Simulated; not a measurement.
# C6CrO6: the cost of one run

Program: an electronic-structure code. Level of theory: DFT PBE, Gaussian basis def2-SVP, and further levels as typed in the inputs. These are calculated values, not measurements.

## (1) The structure to begin with

Bond lengths: Cr1–C2 1.910 Å, Cr1–C3 1.910 Å, Cr1–C4 1.910 Å, Cr1–C5 1.910 Å, Cr1–C6 1.910 Å, Cr1–C7 1.910 Å, C2–O8 1.140 Å, C3–O9 1.140 Å, C4–O10 1.140 Å, C5–O11 1.140 Å, C6–O12 1.140 Å, C7–O13 1.140 Å. Angles (14 of 21 angles, heavy atoms first): Cr1–C2–O8 180.0°, C2–Cr1–C3 180.0°, C2–Cr1–C4 90.0°, C2–Cr1–C5 90.0°, C2–Cr1–C6 90.0°, C2–Cr1–C7 90.0°, C3–Cr1–C4 90.0°, C3–Cr1–C5 90.0°, C3–Cr1–C6 90.0°, C3–Cr1–C7 90.0°, C4–Cr1–C5 180.0°, C4–Cr1–C6 90.0°, C4–Cr1–C7 90.0°, C5–Cr1–C6 90.0°.

Structure file:

```xyz
13

Cr    0.0000    0.0000    0.0000
C     1.9100    0.0000    0.0000
C    -1.9100    0.0000    0.0000
C     0.0000    1.9100    0.0000
C     0.0000   -1.9100    0.0000
C     0.0000    0.0000    1.9100
C     0.0000    0.0000   -1.9100
O     3.0500    0.0000    0.0000
O    -3.0500    0.0000    0.0000
O     0.0000    3.0500    0.0000
O     0.0000   -3.0500    0.0000
O     0.0000    0.0000    3.0500
O     0.0000    0.0000   -3.0500
```

## (2) Relaxing the atoms: C6CrO6

input.yaml

```yaml
relax:
  f_tol: 0.001
  max_steps: 200
crystal:
  periodic: [false, false, false]
  atoms:
    - { symbol: Cr, position_ang: [0.0, 0.0, 0.0] }
    - { symbol: C, position_ang: [1.91, 0.0, 0.0] }
    - { symbol: C, position_ang: [-1.91, 0.0, 0.0] }
    - { symbol: C, position_ang: [0.0, 1.91, 0.0] }
    - { symbol: C, position_ang: [0.0, -1.91, 0.0] }
    - { symbol: C, position_ang: [0.0, 0.0, 1.91] }
    - { symbol: C, position_ang: [0.0, 0.0, -1.91] }
    - { symbol: O, position_ang: [3.05, 0.0, 0.0] }
    - { symbol: O, position_ang: [-3.05, 0.0, 0.0] }
    - { symbol: O, position_ang: [0.0, 3.05, 0.0] }
    - { symbol: O, position_ang: [0.0, -3.05, 0.0] }
    - { symbol: O, position_ang: [0.0, 0.0, 3.05] }
    - { symbol: O, position_ang: [0.0, 0.0, -3.05] }
basis:
  gaussian: { orbitals: def2-SVP }
hamiltonian:
  xc: pbe
scf:
  lower_state_search: light
```

Started as:

```
> dft run input.yaml --threads 16 --pin off --max-ram 49152MiB --backend cpu --events-out ev --progress --plain --runs-dir out
```

**Question.** How long does this run take on 16 threads of Intel Xeon at 2.50GHz (Skylake/Cascade Lake), shared host, and how much memory does it need?

About 29 s, with a peak of 0.44 GiB.
